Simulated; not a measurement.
**BGeH₄ (doublet): inputs that go wrong**

1 input is run for BGeH₄ (doublet) as typed; the log has to tell whether the result can be used and what must change.

Method: the settings change from run to run; program: unnamed code, Gaussian basis.

23 further runs of the same task are left out: 6 that didn't finish, 17 set aside as unsound or not needed. Runs told in other sessions of the task aren't counted.

## 1. The system

The geometry is a PBE0/def2-TZVP stationary point (not a proven minimum). No spin-orbit coupling is included. The filled d shell of Ge may be among the frozen orbitals whatever the setting's name suggests.

6 atoms, charge 0, spin multiplicity 2.

Atoms are counted from 1 here; the program's logs count them from 0.

Bond lengths: Ge1–B2 2.035 Å, Ge1–H3 1.544 Å, Ge1–H4 1.539 Å, Ge1–H5 1.539 Å, B2–H6 1.191 Å. Angles: B2–Ge1–H3 116.3°, B2–Ge1–H4 108.2°, B2–Ge1–H5 108.2°, H3–Ge1–H4 108.0°, H3–Ge1–H5 108.0°, H4–Ge1–H5 107.7°, Ge1–B2–H6 138.1°.

## 2. Try 1

in.yaml

```yaml
crystal:
  periodic: [false, false, false]
  atoms:
    - {symbol: Ge, position_ang: [0.000000, 0.014664, 0.265904]}
    - {symbol: B, position_ang: [0.000000, -0.153562, -1.762462]}
    - {symbol: H, position_ang: [0.000000, 1.450275, 0.833026]}
    - {symbol: H, position_ang: [1.242710, -0.713048, 0.809866]}
    - {symbol: H, position_ang: [-1.242710, -0.713048, 0.809866]}
    - {symbol: H, position_ang: [0.000000, 0.566075, -2.711984]}
basis:
  gaussian: {orbitals: cc-pVDZ}
magnetization: {spin_polarized: true, initial_magnetization: 1}
correlation: {method: mp2, electrons: valence}
scf: {max_iter: 3}
```

The run is started by

```sh
$ dft run in.yaml --threads 1 --pin off --events-out ev --progress --plain --max-ram 2393MiB
```

Output:

```text
Error: invalid value for `basis.gaussian`: such a run doesn't read scf.max_iter; remove what it names
```

It took 0.03 s on 1 thread of Arm Neoverse V1, shared host.

Diagnosis: The run was refused. The input holds a key that the program doesn't read here. Cure: remove it or spell it as the reference does.

## 3. Summary

```
try               level    ended                                                     cause    time
  1  MP2 on UHF/cc-pVDZ  refused  the input holds a key that the program doesn't read here  0.03 s
```

1 refused.
